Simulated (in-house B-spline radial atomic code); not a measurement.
**Au⁷⁵⁺: ionisation energy by several methods**

How far do functionals differ on the ionisation energy of Au⁷⁵⁺? Each run solves Au⁷⁵⁺ and then the next ion ([He] 2s1).

Program: in-house B-spline radial atomic code version 1. Level of theory: non-relativistic, several functionals, spin-polarised, exact exchange averaged over the configuration; spherical all-electron atom at the radial basis limit. These are calculated values, not measurements, unless marked.

**1. The system**

- element: gold (Z = 79)
- charge: +75
- electrons: 4
- configuration: [He] 2s2
- nucleus: point

The outer shells:

[He] 2s2
```
[He] core
2s [↑↓]
```

Where spins are not typed, each open shell is filled with up spins first.

**2. PBE0, a global hybrid**

Input settings:

```ini
Z = 79
electrons = 4.0
configuration = [He] 2s2
hamiltonian = nr
method = pbe0
spin_polarised = True
exact_exchange = averaged over the configuration
```

Command:

```sh
python run_scf.py task.json out
```

task.json lists these runs, among others, and the program works through them in turn.

From the run's result record (rounded, not every field):

```text
{
  "status": "converged",
  "scf [iteration, energy, orbital gradient]": [
    [1, -7673.42272571, 8.31],
    [2, -7677.633904, 0.0449],
    [3, -7677.63400513, 0.0223],
    [4, -7677.63403012, 0.0111],
    [5, -7677.63403832, 6.33e-05],
    [6, -7677.63403832, 2.86e-08]
  ],
  "energy [hartree]": {"total": -7677.63403832, "kinetic": 7677.52150721, "nuclear": -15477.9637587, "coulomb": 186.616661591, "exact_exchange": -16.030249834, "xc": -47.7781986089},
  "orbitals [hartree, bohr; up spins, the down spins are equal]": [
    ["name", "occ", "eps", "<r>", "<r^2>", "<1/r>", "r_max", "density_at_nucleus"],
    ["1s up", 1.0, -3025.9918, 0.019098, 0.00048677, 78.637, 0.012703, 155490.0],
    ["2s up", 1.0, -734.11694, 0.077418, 0.0069943, 19.325, 0.067338, 18756.0]
  ],
  "sum_r [bohr^k]": {"-1": 195.9236, "1": 0.1930318, "2": 0.01496224},
  "density_at_nucleus [bohr^-3]": 348496.1,
  "spin_density_at_nucleus [bohr^-3]": 0.0,
  "mass_velocity [hartree]": -2955.095,
  "darwin [hartree]": 2302.903,
  "radius_at_0.001 [bohr]": 0.2854,
  "radius_enclosing_fraction [bohr]": {"0.5": 0.0375, "0.9": 0.1014, "0.99": 0.1514},
  "slater [hartree]": {
    "F0(1s up,1s up)": 49.11,
    "F0(1s up,1s down)": 49.11,
    "F0(1s up,2s up)": 16.271,
    "G0(1s up,2s up)": 1.6774,
    "F0(1s up,2s down)": 16.271,
    "F0(1s down,1s down)": 49.11,
    "F0(1s down,2s up)": 16.271,
    "F0(1s down,2s down)": 16.271,
    "G0(1s down,2s down)": 1.6774,
    "F0(2s up,2s up)": 11.656,
    "F0(2s up,2s down)": 11.656,
    "F0(2s down,2s down)": 11.656
  },
  "ionisation_energy [hartree]": 737.492788
}
```

Wall time 0.06 s (1 thread, shared host).

The run also solves the next ion with the same method; the record keeps the difference, ionisation_energy. radius_at_0.001 is where the density falls to 0.001 electrons per bohr³.

Radial density 4πr²n(r) and radial functions P(r) = rR(r):

```tsv
r (bohr)	4πr²n	1s down	2s down
0.000963	3.487	1.2475	0.4330
0.00130	6.025	1.6398	0.5688
0.00174	10.07	2.1198	0.7345
0.00235	16.67	2.7283	0.9433
0.00316	26.50	3.4414	1.1853
0.00425	40.29	4.2469	1.4522
0.00571	57.59	5.0849	1.7149
0.00769	76.02	5.8581	1.9219
0.0103	89.46	6.3876	1.9820
0.0139	90.58	6.4925	1.7718
0.0187	74.40	5.9879	1.1585
0.0252	46.91	4.8425	0.0575
0.0339	25.71	3.2916	-1.4217
0.0456	23.15	1.7700	-2.9057
0.0614	29.62	0.6922	-3.7855
0.0827	25.41	0.1764	-3.5598
0.111	11.44	0.0260	-2.3916
0.150	2.186	0.0017	-1.0455
0.201	0.1534	0.0000	-0.2769
0.271	0.002497	0.0000	-0.0353
```

On the record's full grid the radial density has clear maxima near r = 0.012, 0.061 bohr.

X-ray form factor of the spherical density:

```tsv
sinθ/λ (1/Å)	f (electrons)
0	4.000
0.1	3.999
0.2	3.996
0.3	3.990
0.4	3.982
0.6	3.961
0.8	3.930
1	3.892
1.4	3.794
1.8	3.669
2.5	3.403
4	2.755
6	2.036
```

**3. r2SCAN0, a global hybrid**

The settings differ from step 2 so:

```diff
@@ -4,3 +4,3 @@
 hamiltonian = nr
-method = pbe0
+method = r2scan0
 spin_polarised = True
```

Results of the run:

```text
{
  "status": "converged",
  "iterations": 6,
  "energy [hartree]": {"total": -7677.79307371, "kinetic": 7677.6710845, "nuclear": -15478.1044144, "coulomb": 186.611290721, "exact_exchange": -16.0313516845, "xc": -47.9396828299},
  "orbitals [hartree, bohr; up spins, the down spins are equal]": [
    ["name", "occ", "eps", "<r>"],
    ["1s up", 1.0, -3027.5829, 0.019093],
    ["2s up", 1.0, -734.31461, 0.077433]
  ],
  "sum_r [bohr^k]": {"-1": 195.9254, "1": 0.1930516, "2": 0.01496505},
  "ionisation_energy [hartree]": 737.189229
}
```

Wall time 0.06 s (1 thread, shared host).

Meta-GGA runs start from a PBE run whose iterations are not counted.

**4. M06-2X, a global hybrid**

The settings differ from step 3 so:

```diff
@@ -4,3 +4,3 @@
 hamiltonian = nr
-method = r2scan0
+method = m062x
 spin_polarised = True
```

Results of the run:

```text
{
  "status": "converged",
  "iterations": 6,
  "energy [hartree]": {"total": -7678.36813099, "kinetic": 7678.17097463, "nuclear": -15478.6175082, "coulomb": 186.622973624, "exact_exchange": -34.625111822, "xc": -29.9194592293},
  "orbitals [hartree, bohr; up spins, the down spins are equal]": [
    ["name", "occ", "eps", "<r>"],
    ["1s up", 1.0, -3030.3156, 0.019097],
    ["2s up", 1.0, -735.26079, 0.07741]
  ],
  "sum_r [bohr^k]": {"-1": 195.9319, "1": 0.193014, "2": 0.01495908},
  "ionisation_energy [hartree]": 737.630487
}
```

Wall time 0.13 s (1 thread, shared host).

**5. All methods side by side**

| method | rung | total energy (hartree) | ΔSCF (eV) | −ε highest (eV) | ΔSCF less tabulated (eV) |
| --- | --- | --- | --- | --- | --- |
| PBE0 | global hybrid | -7677.6340 | 20068.2 | 19976.3 (2s up) | -2431.8 |
| r2SCAN0 | global hybrid | -7677.7931 | 20059.9 | 19981.7 (2s up) | -2440.1 |
| M06-2X | global hybrid | -7678.3681 | 20071.9 | 20007.5 (2s up) | -2428.1 |

What this shows: The tabulated ionisation energy is 22500 ± 100 eV (tabulated theoretical; NIST Atomic Spectra Database). M06-2X comes nearest (-2428.1 eV) and r2SCAN0 is farthest (-2440.1 eV, 11 %). All methods miss on the same side by much the same amount, which points to something that they share. These runs lack relativity altogether, which can outweigh the gaps between the methods, so the nearest may be so by luck. These runs leave out relativity, which matters at this nuclear charge.

What each method cost (CPU seconds, one thread, shared host; runs marked * also made radial tables):

| method | CPU time | miss (eV) |
| --- | --- | --- |
| PBE0* | 0.06 s | -2431.8 |
| r2SCAN0* | 0.06 s | -2440.1 |
| M06-2X | 0.13 s | -2428.1 |
